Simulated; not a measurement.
# NiO2: a trial structure relaxed, part 3 of 3

Aim: relax NiO2 from this start, AlB2 type (P6/mmm, No. 191), and see where it ends.

DFT PBE, scalar-relativistic, plane waves, PAW. Earlier steps stand in the parts before.

**4. Relaxing cell and atoms**

input.yaml reads:

```yaml
crystal:
  lattice:
    - [3.477267066, 0.0, 0.0]
    - [-1.738633533, 3.0114016149, 0.0]
    - [0.0, 0.0, 2.6010981562]
  atoms:
    - { symbol: Ni, position: [0.0, 0.0, 0.0], spin: 1.48 }
    - { symbol: O, position: [0.3333333333, 0.6666666667, 0.5], spin: 0.43 }
    - { symbol: O, position: [0.6666666667, 0.3333333333, 0.5], spin: 0.43 }
basis:
  ecutwfc: 420
kpoints:
  mp_grid: { grid: [18, 18, 18] }
hamiltonian:
  xc: pbe
scf:
  occupations: { method: gaussian, width: 0.1 }
output:
  forces: true
  stress: true
  eigenvalues: true
  populations: true
magnetization:
  spin_polarized: true
relax:
  adjacent_minimum: "off"
  f_tol: 0.01
  max_steps: 80
  cell: { stress_tol: 0.05 }
```

Command:

```
$ dft run input.yaml --threads 1 --pin off --max-ram 2560MiB --backend cpu --events-out ev --progress --plain --runs-dir out
```

The program printed:

```text
Warning: RAYON_NUM_THREADS=1 ignored (pool sized by the plan → 1); use --threads N
Engine: dft, x86_64-unknown-linux-gnu
Pseudopotentials: kind: paw
Pseudopotential: Ni, paw, valence charge 18, recommended cutoff 420 eV (normal), Ni.paw
Pseudopotential: O, paw, valence charge 6, recommended cutoff 420 eV (normal), O.paw
Functional definition: PBE
  parameter kappa = 0.804
  parameter beta = 0.06672455060314922
  exchange = pbe_x(kappa = kappa, mu = beta*pi^2/3)
  correlation = pbe_c(beta = beta)
Crystal: 3 atoms, lattice volume = 27.237 Å³
Basis set: ecut = 420 eV, 543 PW (Γ), exchange–correlation on 48×48×36 points (8 copies of the dense FFT grid, shifted against one another)
Bands: 21, of which v1, the nominal top of the filled ones, is band 15 counted from 1 (14 counted from 0)
Symmetry: 24 space group operations
Space group: P6/mmm (ITA 191), of the structure as read, at distance tolerance 3.0e-5 Å
Magnetic group: BNS 191.233 (UNI 1463), of the structure as read, at distance tolerance 3.0e-5 Å
k-points: 370 of 5832
Non-local potential: Ni, projectors of the file, l = 0: 3, l = 1: 2, l = 2: 3, l = 3: 1
Non-local potential: O, projectors of the file, l = 0: 2, l = 1: 2, l = 2: 1
PAW form: soft (Blöchl's): semilocal exchange-correlation on the pseudo side does not see the compensation charge
PAW one-centre angular grid: Ni, 590 points (default); XC on 64 Gauss nodes
PAW one-centre angular grid: O, 110 points (default); XC on 64 Gauss nodes
Initial density: superposition of atomic densities (chi_scale 0.1, normalization cell, long waves kept (reshape's long-wave potential 0.01 eV rms))
Starting moments: Σ|m| = 2.34 μB on 3 of 3 sites
Initial wavefunctions: pseudopotential atomic-orbital guess
Functional: x = pbe(κ = 0.804, μ = 0.2195149727645171), c = pbe(β = 0.06672455060314922)
SCF iter   1: F=—  HF=-6968.393704 eV  |F-HF|=—  |Δ(HF+E_count)|=         —  Δρ=2.62e-1 (↑1.36e-1 ↓2.62e-1)  dr2=3.46e1  dr2_m=1.18e0  M=1.593 μB ∫|m|=1.598 μB  β_m=0.30  ethr=3.10e-3  ⟨swp⟩=4.8  Hψ=60841  notcnv=0
Mixer restart at iter 1: flushing history
preconditioner: auto → none  [metal: Δε(μ)=0.003 eV  Ē_g=12.604 eV  σ=0.100 eV  W_gap=0.02  n_scr=8 (ndim 8)  ℏωp=33.4 eV  f_vac=0.000  D(μ)=2.68/eV (n_scr^D=32)  sad-step TF]
SCF iter   2: F=—  HF=-6967.066197 eV  |F-HF|=—  |Δ(HF+E_count)|=    1.33e0  Δρ=6.76e-2 (↑4.71e-2 ↓6.76e-2)  dr2=4.37e0  dr2_m=1.01e-1  M=1.907 μB ∫|m|=1.920 μB  β_m=0.35  ethr=3.10e-3  ⟨swp⟩=3.4  Hψ=39919  notcnv=0  defer=905
SCF iter   3: F=—  HF=-6966.386938 eV  |F-HF|=—  |Δ(HF+E_count)|=   6.79e-1  Δρ=2.62e-2 (↑2.62e-2 ↓2.49e-2)  dr2=1.97e-1  dr2_m=2.86e-2  M=2.007 μB ∫|m|=2.029 μB  β_m=0.44  ethr=3.10e-3  ⟨swp⟩=3.8  Hψ=32847  notcnv=0  defer=904
SCF iter   4: F=—  HF=-6966.639841 eV  |F-HF|=—  |Δ(HF+E_count)|=         —  Δρ=3.64e-2 (↑1.09e-2 ↓3.64e-2)  dr2=2.17e-1  dr2_m=8.66e-2  M=2.062 μB ∫|m|=2.095 μB  β_m=0.44  ethr=6.58e-4  ⟨swp⟩=2.5  Hψ=35705  notcnv=0  defer=880
Mixer restart at iter 4: flushing history
SCF iter   5: F=—  HF=-6966.885980 eV  |F-HF|=—  |Δ(HF+E_count)|=   2.46e-1  Δρ=1.83e-2 (↑1.83e-2 ↓1.62e-2)  dr2=2.14e-1  dr2_m=4.93e-3  M=2.040 μB ∫|m|=2.077 μB  β_m=0.37  ethr=6.58e-4  ⟨swp⟩=2.7  Hψ=30534  notcnv=0  defer=880
SCF iter   6: F=—  HF=-6966.836248 eV  |F-HF|=—  |Δ(HF+E_count)|=   4.97e-2  Δρ=2.21e-2 (↑5.43e-3 ↓2.21e-2)  dr2=7.28e-2  dr2_m=3.96e-2  M=2.067 μB ∫|m|=2.106 μB  β_m=0.29  ethr=6.58e-4  ⟨swp⟩=2.3  Hψ=28832  notcnv=0  defer=850
SCF iter   7: F=—  HF=-6966.885621 eV  |F-HF|=—  |Δ(HF+E_count)|=   4.94e-2  Δρ=1.35e-2 (↑3.67e-3 ↓1.35e-2)  dr2=2.20e-2  dr2_m=1.53e-2  M=2.069 μB ∫|m|=2.110 μB  β_m=0.46  ethr=2.43e-4  ⟨swp⟩=2.0  Hψ=19362  notcnv=0  defer=850
SCF iter   8: F=—  HF=-6966.915858 eV  |F-HF|=—  |Δ(HF+E_count)|=   3.02e-2  Δρ=3.15e-3 (↑1.47e-3 ↓3.15e-3)  dr2=6.46e-4  dr2_m=1.17e-3  M=2.071 μB ∫|m|=2.117 μB  β_m=0.54  ethr=7.33e-5  ⟨swp⟩=2.2  Hψ=28300  notcnv=0  defer=841
SCF iter   9: F=—  HF=-6966.917359 eV  |F-HF|=—  |Δ(HF+E_count)|=   1.50e-3  Δρ=7.68e-4 (↑3.88e-4 ↓7.68e-4)  dr2=1.87e-4  dr2_m=2.94e-5  M=2.072 μB ∫|m|=2.119 μB  β_m=0.75  ethr=2.15e-6  ⟨swp⟩=2.0  Hψ=26337  notcnv=0  defer=837
SCF iter  10: F=—  HF=-6966.917438 eV  |F-HF|=—  |Δ(HF+E_count)|=   7.92e-5  Δρ=3.30e-4 (↑1.08e-4 ↓3.30e-4)  dr2=1.67e-5  dr2_m=8.30e-6  M=2.073 μB ∫|m|=2.120 μB  β_m=0.80  ethr=6.24e-7  ⟨swp⟩=2.3  Hψ=21871  notcnv=0  defer=837
SCF iter  11: F=—  HF=-6966.917407 eV  |F-HF|=—  |Δ(HF+E_count)|=   3.09e-5  Δρ=1.50e-4 (↑1.85e-5 ↓1.50e-4)  dr2=3.38e-6  dr2_m=1.54e-6  M=2.073 μB ∫|m|=2.120 μB  β_m=0.90  ethr=5.56e-8  ⟨swp⟩=2.4  Hψ=22170  notcnv=0  defer=837
SCF iter  12: F=—  HF=-6966.917408 eV  |F-HF|=—  |Δ(HF+E_count)|=   8.20e-7  Δρ=2.44e-5 (↑4.53e-6 ↓2.44e-5)  dr2=1.46e-7  dr2_m=3.16e-8  M=2.073 μB ∫|m|=2.120 μB  β_m=0.85  ethr=1.13e-8  ⟨swp⟩=2.4  Hψ=22759  notcnv=0  defer=837
SCF iter  13: F=—  HF=-6966.917408 eV  |F-HF|=—  |Δ(HF+E_count)|=   4.01e-9  Δρ=4.11e-6 (↑8.11e-7 ↓4.11e-6)  dr2=4.67e-9  dr2_m=1.06e-9  M=2.073 μB ∫|m|=2.120 μB  β_m=0.87  ethr=4.88e-10  ⟨swp⟩=2.2  Hψ=19754  notcnv=0  defer=837
SCF iter  14: F=-6966.917408 eV  HF=-6966.917408 eV  |F-HF|=3.35e-10  |Δ(HF+E_count)|=   1.11e-9  Δρ=1.30e-6 (↑2.90e-7 ↓1.30e-6)  dr2=4.02e-10  dr2_m=1.20e-10  M=2.073 μB ∫|m|=2.120 μB  ethr=1.56e-11  ⟨swp⟩=6.7  Hψ=57559  notcnv=0
SCF 1 converged in 14 iterations: F = -6966.917408 eV  dr2 = 4.02e-10
relax step   1: F+E_penalty+E_count = -6966.91740768 eV  Δ(F+E_penalty+E_count) = +0.000e0 eV  max|allowed force component| = 6.168e-17 eV/Å  Δτ_max = 0.0000 Å  P = -0.001 GPa  Ω = 27.237 Å³  (14 SCF iters, dr2 threshold 1.00e-7 eV, accepted)
Crystal: 3 atoms, lattice volume = 27.246 Å³
Initial density: handed on by an earlier stage of this run
Starting moments: Σ|m| = 2.34 μB on 3 of 3 sites; this step starts from the density that it was given
Initial wavefunctions: those handed on with the density
iter 1 solved again at ethr=4.76e-8 eV; its pass at ethr=3.10e-3 eV (dr2=1.43e-5 eV) is discarded
SCF iter   1: F=—  HF=-6966.917399 eV  |F-HF|=—  |Δ(HF+E_count)|=         —  Δρ=3.03e-4 (↑1.93e-4 ↓3.03e-4)  dr2=1.59e-5  dr2_m=7.68e-6  M=2.072 μB ∫|m|=2.118 μB  β_m=0.65  ethr=4.76e-8  ⟨swp⟩=2.2  Hψ=75929  notcnv=0
preconditioner: auto → none  [metal: Δε(μ)=0.001 eV  Ē_g=12.892 eV  σ=0.100 eV  W_gap=0.00  n_scr=6 (ndim 8)  ℏωp=33.4 eV  f_vac=0.000  D(μ)=3.06/eV (n_scr^D=44)]
SCF iter   2: F=—  HF=-6966.917399 eV  |F-HF|=—  |Δ(HF+E_count)|=   3.01e-7  Δρ=1.78e-4 (↑8.00e-5 ↓1.78e-4)  dr2=4.61e-6  dr2_m=2.26e-6  M=2.072 μB ∫|m|=2.118 μB  β_m=0.53  ethr=4.76e-8  ⟨swp⟩=2.0  Hψ=24549  notcnv=0
SCF iter   3: F=—  HF=-6966.917399 eV  |F-HF|=—  |Δ(HF+E_count)|=   3.63e-7  Δρ=1.10e-4 (↑9.93e-5 ↓1.10e-4)  dr2=4.80e-6  dr2_m=5.78e-7  M=2.072 μB ∫|m|=2.118 μB  β_m=0.48  ethr=1.54e-8  ⟨swp⟩=2.0  Hψ=26864  notcnv=0
SCF iter   4: F=—  HF=-6966.917398 eV  |F-HF|=—  |Δ(HF+E_count)|=   1.15e-6  Δρ=5.46e-5 (↑1.13e-5 ↓5.46e-5)  dr2=2.18e-7  dr2_m=2.30e-7  M=2.072 μB ∫|m|=2.118 μB  β_m=0.55  ethr=1.54e-8  ⟨swp⟩=2.1  Hψ=21236  notcnv=0
SCF iter   5: F=—  HF=-6966.917398 eV  |F-HF|=—  |Δ(HF+E_count)|=   1.93e-7  Δρ=1.95e-5 (↑5.87e-6 ↓1.95e-5)  dr2=2.82e-8  dr2_m=2.90e-8  M=2.072 μB ∫|m|=2.118 μB  β_m=0.68  ethr=7.25e-10  ⟨swp⟩=2.4  Hψ=24842  notcnv=0
SCF iter   6: F=—  HF=-6966.917398 eV  |F-HF|=—  |Δ(HF+E_count)|=   4.58e-8  Δρ=7.16e-6 (↑2.19e-6 ↓7.16e-6)  dr2=4.51e-9  dr2_m=4.27e-9  M=2.072 μB ∫|m|=2.118 μB  β_m=0.84  ethr=9.41e-11  ⟨swp⟩=2.3  Hψ=26144  notcnv=0
SCF iter   7: F=-6966.917398 eV  HF=-6966.917398 eV  |F-HF|=7.31e-8  |Δ(HF+E_count)|=   1.48e-8  Δρ=1.68e-5 (↑1.71e-6 ↓1.68e-5)  dr2=8.07e-8  dr2_m=1.52e-8  M=2.072 μB ∫|m|=2.118 μB  ethr=1.50e-11  ⟨swp⟩=1.8  Hψ=44709  notcnv=0
SCF 2 converged in 7 iterations: F = -6966.917398 eV  dr2 = 8.07e-8
relax step   2: F+E_penalty+E_count = -6966.91739795 eV  Δ(F+E_penalty+E_count) = +9.730e-6 eV  max|allowed force component| = 1.480e-16 eV/Å  Δτ_max = 0.0000 Å  P = +0.031 GPa  Ω = 27.246 Å³  energy of the carried Pulay correction = -1.116e-4 eV  (7 SCF iters, dr2 threshold 3.00e-7 eV, accepted)
Crystal: 3 atoms, lattice volume = 27.253 Å³
iter 1 solved again at ethr=5.40e-9 eV; its pass at ethr=3.10e-3 eV (dr2=1.62e-6 eV) is discarded
SCF iter   1: F=—  HF=-6966.917340 eV  |F-HF|=—  |Δ(HF+E_count)|=         —  Δρ=1.04e-4 (↑6.09e-5 ↓1.04e-4)  dr2=1.89e-6  dr2_m=9.14e-7  M=2.072 μB ∫|m|=2.118 μB  β_m=0.65  ethr=5.40e-9  ⟨swp⟩=2.3  Hψ=76151  notcnv=0
preconditioner: auto → none  [metal: Δε(μ)=0.000 eV  Ē_g=12.888 eV  σ=0.100 eV  W_gap=0.00  n_scr=6 (ndim 8)  ℏωp=33.4 eV  f_vac=0.000  D(μ)=3.06/eV (n_scr^D=44)]
SCF iter   2: F=—  HF=-6966.917340 eV  |F-HF|=—  |Δ(HF+E_count)|=   1.90e-7  Δρ=4.58e-5 (↑2.90e-5 ↓4.58e-5)  dr2=1.60e-7  dr2_m=2.28e-7  M=2.072 μB ∫|m|=2.118 μB  β_m=0.56  ethr=5.40e-9  ⟨swp⟩=2.0  Hψ=23436  notcnv=0
SCF iter   3: F=—  HF=-6966.917340 eV  |F-HF|=—  |Δ(HF+E_count)|=   7.68e-8  Δρ=2.57e-5 (↑1.85e-5 ↓2.57e-5)  dr2=8.82e-8  dr2_m=5.92e-8  M=2.072 μB ∫|m|=2.118 μB  β_m=0.64  ethr=5.33e-10  ⟨swp⟩=2.0  Hψ=26034  notcnv=0
SCF iter   4: F=—  HF=-6966.917340 eV  |F-HF|=—  |Δ(HF+E_count)|=   5.81e-8  Δρ=2.79e-5 (↑1.19e-5 ↓2.79e-5)  dr2=2.47e-7  dr2_m=2.34e-8  M=2.072 μB ∫|m|=2.118 μB  β_m=0.52  ethr=2.94e-10  ⟨swp⟩=2.0  Hψ=26882  notcnv=0
SCF iter   5: F=—  HF=-6966.917340 eV  |F-HF|=—  |Δ(HF+E_count)|=   3.11e-8  Δρ=6.83e-6 (↑2.60e-6 ↓6.83e-6)  dr2=2.78e-9  dr2_m=4.13e-9  M=2.072 μB ∫|m|=2.118 μB  β_m=0.68  ethr=2.94e-10  ⟨swp⟩=2.0  Hψ=26064  notcnv=0
SCF iter   6: F=—  HF=-6966.917340 eV  |F-HF|=—  |Δ(HF+E_count)|=   7.92e-9  Δρ=2.84e-6 (↑9.15e-7 ↓2.84e-6)  dr2=1.06e-9  dr2_m=6.33e-10  M=2.072 μB ∫|m|=2.118 μB  β_m=0.84  ethr=9.28e-12  ⟨swp⟩=2.0  Hψ=26111  notcnv=0
SCF iter   7: F=-6966.917340 eV  HF=-6966.917340 eV  |F-HF|=1.93e-8  |Δ(HF+E_count)|=   2.73e-9  Δρ=8.58e-6 (↑9.13e-7 ↓8.58e-6)  dr2=2.14e-8  dr2_m=3.98e-9  M=2.072 μB ∫|m|=2.118 μB  ethr=3.54e-12  ⟨swp⟩=1.4  Hψ=43818  notcnv=0
SCF 3 converged in 7 iterations: F = -6966.917340 eV  dr2 = 2.14e-8
relax step   3: F+E_penalty+E_count = -6966.91733971 eV  Δ(F+E_penalty+E_count) = +5.824e-5 eV  max|allowed force component| = 1.480e-16 eV/Å  Δτ_max = 0.0000 Å  P = +0.014 GPa  Ω = 27.253 Å³  energy of the carried Pulay correction = -1.776e-4 eV  (7 SCF iters, dr2 threshold 4.77e-8 eV, accepted)
Initial wavefunctions: pseudopotential atomic-orbital guess (no wavefunctions were taken with the density)
iter 1 solved again at ethr=1.86e-9 eV; its pass at ethr=3.10e-3 eV (dr2=5.59e-7 eV) is discarded
SCF iter   1: F=—  HF=-6966.917530 eV  |F-HF|=—  |Δ(HF+E_count)|=         —  Δρ=1.28e-5 (↑1.28e-5 ↓1.14e-5)  dr2=2.73e-8  dr2_m=4.83e-9  M=2.072 μB ∫|m|=2.118 μB  β_m=0.65  ethr=1.86e-9  ⟨swp⟩=3.8  Hψ=110997  notcnv=0
preconditioner: auto → none  [metal: Δε(μ)=0.001 eV  Ē_g=12.890 eV  σ=0.100 eV  W_gap=0.01  n_scr=6 (ndim 8)  ℏωp=33.4 eV  f_vac=0.000  D(μ)=3.06/eV (n_scr^D=44)]
SCF iter   2: F=—  HF=-6966.917530 eV  |F-HF|=—  |Δ(HF+E_count)|=   2.30e-8  Δρ=7.32e-6 (↑7.32e-6 ↓7.28e-6)  dr2=3.45e-8  dr2_m=4.58e-10  M=2.072 μB ∫|m|=2.118 μB  β_m=0.38  ethr=9.09e-11  ⟨swp⟩=2.0  Hψ=24136  notcnv=0
SCF iter   3: F=—  HF=-6966.917530 eV  |F-HF|=—  |Δ(HF+E_count)|=   2.87e-9  Δρ=4.95e-6 (↑4.95e-6 ↓3.56e-6)  dr2=2.11e-9  dr2_m=5.85e-10  M=2.072 μB ∫|m|=2.118 μB  β_m=0.45  ethr=9.09e-11  ⟨swp⟩=2.4  Hψ=22893  notcnv=0
SCF iter   4: F=—  HF=-6966.917530 eV  |F-HF|=—  |Δ(HF+E_count)|=   9.52e-9  Δρ=1.85e-6 (↑1.85e-6 ↓1.71e-6)  dr2=1.21e-9  dr2_m=5.63e-11  M=2.072 μB ∫|m|=2.118 μB  β_m=0.47  ethr=7.03e-12  ⟨swp⟩=2.0  Hψ=23827  notcnv=0
SCF iter   5: F=—  HF=-6966.917530 eV  |F-HF|=—  |Δ(HF+E_count)|=   1.83e-9  Δρ=6.06e-7 (↑2.78e-7 ↓6.06e-7)  dr2=3.81e-11  dr2_m=2.09e-11  M=2.072 μB ∫|m|=2.118 μB  β_m=0.74  ethr=4.05e-12  ⟨swp⟩=2.2  Hψ=21617  notcnv=0
SCF iter   6: F=—  HF=-6966.917530 eV  |F-HF|=—  |Δ(HF+E_count)|=  9.28e-11  Δρ=1.64e-7 (↑2.83e-8 ↓1.64e-7)  dr2=5.30e-12  dr2_m=1.52e-12  M=2.072 μB ∫|m|=2.118 μB  β_m=0.87  ethr=1.00e-12  ⟨swp⟩=1.0  Hψ=15540  notcnv=0
SCF iter   7: F=—  HF=-6966.917530 eV  |F-HF|=—  |Δ(HF+E_count)|=  4.55e-12  Δρ=9.97e-8 (↑4.98e-9 ↓9.97e-8)  dr2=2.10e-12  dr2_m=6.25e-13  M=2.072 μB ∫|m|=2.118 μB  β_m=0.93  ethr=1.00e-12  ⟨swp⟩=1.0  Hψ=15540  notcnv=0
SCF iter   8: F=-6966.917530 eV  HF=-6966.917530 eV  |F-HF|=0.00e0  |Δ(HF+E_count)|=  2.73e-12  Δρ=4.36e-8 (↑5.24e-9 ↓4.36e-8)  dr2=3.76e-13  dr2_m=9.83e-14  M=2.072 μB ∫|m|=2.118 μB  ethr=1.00e-12  ⟨swp⟩=3.3  Hψ=56808  notcnv=0
SCF 4 converged in 8 iterations: F = -6966.917530 eV  dr2 = 3.76e-13
relax step   4: F+E_penalty+E_count = -6966.91752960 eV  Δ(F+E_penalty+E_count) = -1.899e-4 eV  max|allowed force component| = 7.401e-17 eV/Å  Δτ_max = 0.0000 Å  P = +0.023 GPa  Ω = 27.253 Å³  stress off target by 4.74e-2 GPa  SCF on the basis re-selected at this cell (its energy is not comparable with the rows above)  (8 SCF iters)
basis re-selected at this cell: Δ(F+E_penalty+E_count) = -1.899e-4 eV, ΔP = +0.010 GPa vs the last step (what re-selecting the basis moved, of the pressure what is left beyond the Pulay correction that the steps carried, after the strain that the cell walked since its last selection, with what the two solves' SCF thresholds leave and, on support functions, any second-order correction that the steps lacked; it is no measure of the basis error at this ecutwfc). This SCF's stress stands 4.74e-2 GPa from its target on what of the cell is left free (relax.cell.stress_tol is 5.00e-2 GPa) and its largest allowed force component is 7.40e-17 eV/Å (relax.f_tol is 1.00e-2 eV/Å): within both
SCF converged after 8 iterations
Magnetization: 2.0721 μB (16.0360 up, 13.9640 down)
Absolute magnetization: 2.1183 μB (∫|ρ↑−ρ↓|, with the PAW one-centre terms)
Spin contamination: 0.0171 ħ² per cell (⟨S²⟩ above its minimum at these occupations)
Per-site moments (μB) at R_I (Å): [(1.3155923289304896, 0.9868105275901375), (0.36816944918908223, 0.8275093359880263), (0.3681694491890822, 0.8275093359880263)]
Free energy (F): -6966.917530 eV
Harris-Foulkes:  -6966.917530 eV  (|F-HF|=0.00e0)
Internal energy: -6966.902221 eV  (E = F + TS)
E sigma→0 (E₀):  -6966.909875 eV
Entropy (-TS):   -0.015309 eV (-5.103 meV/atom)
Fermi energy:    10.810002 eV
--- Per-component energies (eV) ---
  E_band       = -384.406323
  E_kinetic    = 618.202674
  E_local      = -4479.257539  (includes V_loc(G=0)·N_el)
  E_nonlocal   = 743.033294
  E_hartree    = 1814.173980
  E_xc         = -226.738302
  E_vxc        = -290.140849  (∫ρ·V_xc dr)
  E_paw        = -1949.309548  (= ΣΔE_a)
  E_vpaw       = -604.596647  (= ΣTr[D̂ρ^β])
  E_aug_tail   = 0.004823  (compensation charges beyond the density's cutoff)
  E_ewald      = -3487.011603
  E_smearing   = -0.015309  (= −TS)
  E_closure    = -0.000000  (closes the sum)
  Σ components = -6966.917530   (vs F -6966.917530, Δ=0.00e0)
--- Forces (eV/Å), atoms counted from 1 ---
  atom   1  Ni     0.00000000    -0.00000000     0.00000000
  atom   2  O      0.00000000    -0.00000000     0.00000000
  atom   3  O      0.00000000     0.00000000     0.00000000
  max |Σ_I F_I| component: 1.11e-16 eV/Å
--- Stress (GPa, compression-positive) ---
        0.011472      -0.000000       0.000000
        0.000000       0.011472       0.000000
        0.000000       0.000000       0.047383
  P = ⅓ Tr σ = 0.0234 GPa (0.234 kbar)
--- Band table (eV; the first three rows and the last of 740) ---
  k-point 0 ↑: bands = ["-93.2032", "-53.6438", "-53.6438", "-53.4467", "-10.0872", "-4.8420", "4.7937", "4.7937", "7.7732", "8.0412", "8.9684", "8.9684", "9.3251", "9.3251", "9.6049", "9.6049", "10.5533", "13.1229", "24.3129", "24.3129", "25.4575"]
  k-point 1 ↑: bands = ["-93.2030", "-53.6437", "-53.6437", "-53.4487", "-10.0611", "-4.8271", "4.8228", "4.8228", "7.6207", "8.0306", "8.7442", "8.7442", "9.5608", "9.5608", "9.5832", "9.5832", "10.4873", "13.2975", "24.3359", "24.3359", "25.4203"]
  k-point 2 ↑: bands = ["-93.2025", "-53.6432", "-53.6432", "-53.4545", "-9.9848", "-4.7841", "4.9082", "4.9082", "7.0923", "8.1561", "8.4217", "8.4217", "9.5183", "9.5183", "9.9164", "9.9164", "10.2999", "13.7410", "24.4032", "24.4032", "25.2668"]
  k-point 369 ↓: bands = ["-91.6013", "-52.0498", "-52.0381", "-52.0381", "-6.4652", "-6.4652", "4.4826", "6.2886", "6.2886", "8.0779", "8.0779", "10.4986", "10.6932", "10.6932", "11.3932", "11.3932", "12.7494", "16.8737", "18.9495", "23.1689", "23.1689"]
--- Relaxed structure (3 steps of the walk, 3 accepted, 1 SCFs on fresh bases) ---
  F+E_penalty+E_count = -6966.91752960 eV   max|allowed force component| = 7.401e-17 eV/Å   (the final SCF, on the basis selected at the relaxed cell)
  cell:  # Å, volume = 27.2535 Å³
    - [3.474638093742658, 0.0, 0.0]
    - [-1.737319046871329, 3.0091248581382777, 0.0]
    - [0.0, 0.0, 2.606588546791075]
  atoms:
    - { symbol: Ni, position: [-3.8343711773728767e-35, 1.776516747087626e-36, 0.0] }
    - { symbol: O, position: [0.3333333333333333, 0.6666666666666666, 0.49999999999999994] }
    - { symbol: O, position: [0.6666666666666666, 0.3333333333333333, 0.49999999999999994] }
--- Löwdin populations: 3 sites ---
  site symbol       q [e]    m [muB]
     0     Ni     16.9414     1.2664
     1      O      6.4737     0.4091
     2      O      6.4737     0.4091
  spilling = 0.003709 (of n_electrons = 30.000000)
```

Run time: 65 s. Hardware: 1 thread of Intel Xeon 6975P-C (Granite Rapids), shared host; peak memory 0.64 GiB.

Relaxation path:

| step | energy from step 1 (eV/cell) | largest force component (eV/Å) | pressure (GPa) | volume (Å³) |
| --- | --- | --- | --- | --- |
| 1 | 0.0000 | 0.0000 | 0.00 | 27.24 |
| 2 | 0.0000 | 0.0000 | 0.03 | 27.25 |
| 3 | 0.0001 | 0.0000 | 0.01 | 27.25 |
| 4 | -0.0001 | 0.0000 | 0.02 | 27.25 |

Step 1 is the start. Step 4 repeats the geometry before it on a plane-wave basis chosen anew for that cell, so its energy need not be comparable with the rows above.

|  | before | after | change |
| --- | --- | --- | --- |
| a (Å) | 3.477 | 3.475 | -0.1 % |
| b (Å) | 3.477 | 3.475 | -0.1 % |
| c (Å) | 2.601 | 2.607 | +0.2 % |
| volume (Å³/atom) | 9.08 | 9.08 | +0.1 % |
| shortest distance (Å) | 2.008 | 2.006 | -0.1 % |
| space group (0.01 Å) | P6/mmm | P6/mmm | same |

Forces and stress were held to the start's 24 operations: a distortion of lower symmetry was not tested.

By site:

| atom | moment in the atom's sphere (μB) | Löwdin electrons |
| --- | --- | --- |
| Ni1 | 1.32 | 16.94 |
| O2 | 0.37 | 6.47 |
| O3 | 0.37 | 6.47 |

**5. Results**

This closing draws on all 3 parts. Changes of volume or cell count from the first structure of part 1.

Formation energies count from the elements, computed with the same settings in runs not shown here.

| quantity | value |
| --- | --- |
| cell | a = 3.475 Å, b = 3.475 Å, c = 2.607 Å, α = 90.00°, β = 90.00°, γ = 120.00° |
| space group | P6/mmm (No. 191) |
| volume | 9.08 Å³/atom |
| gap on the mesh | none (metal) |
| formation energy from the elements | +0.916 eV/atom |
| largest moment | 1.32 μB |

The space group stayed P6/mmm, and from the first guess the volume went from 12.81 to 9.08 Å³/atom. The formation energy of +0.92 eV/atom is positive, so the elements lie lower than this structure; another structure of the compound can lie lower. With one magnetic atom in the cell only ferromagnetic order fits, and no U was applied, so an antiferromagnetic state was not tested. Without a U such compounds often come out metallic though many are antiferromagnetic insulators.
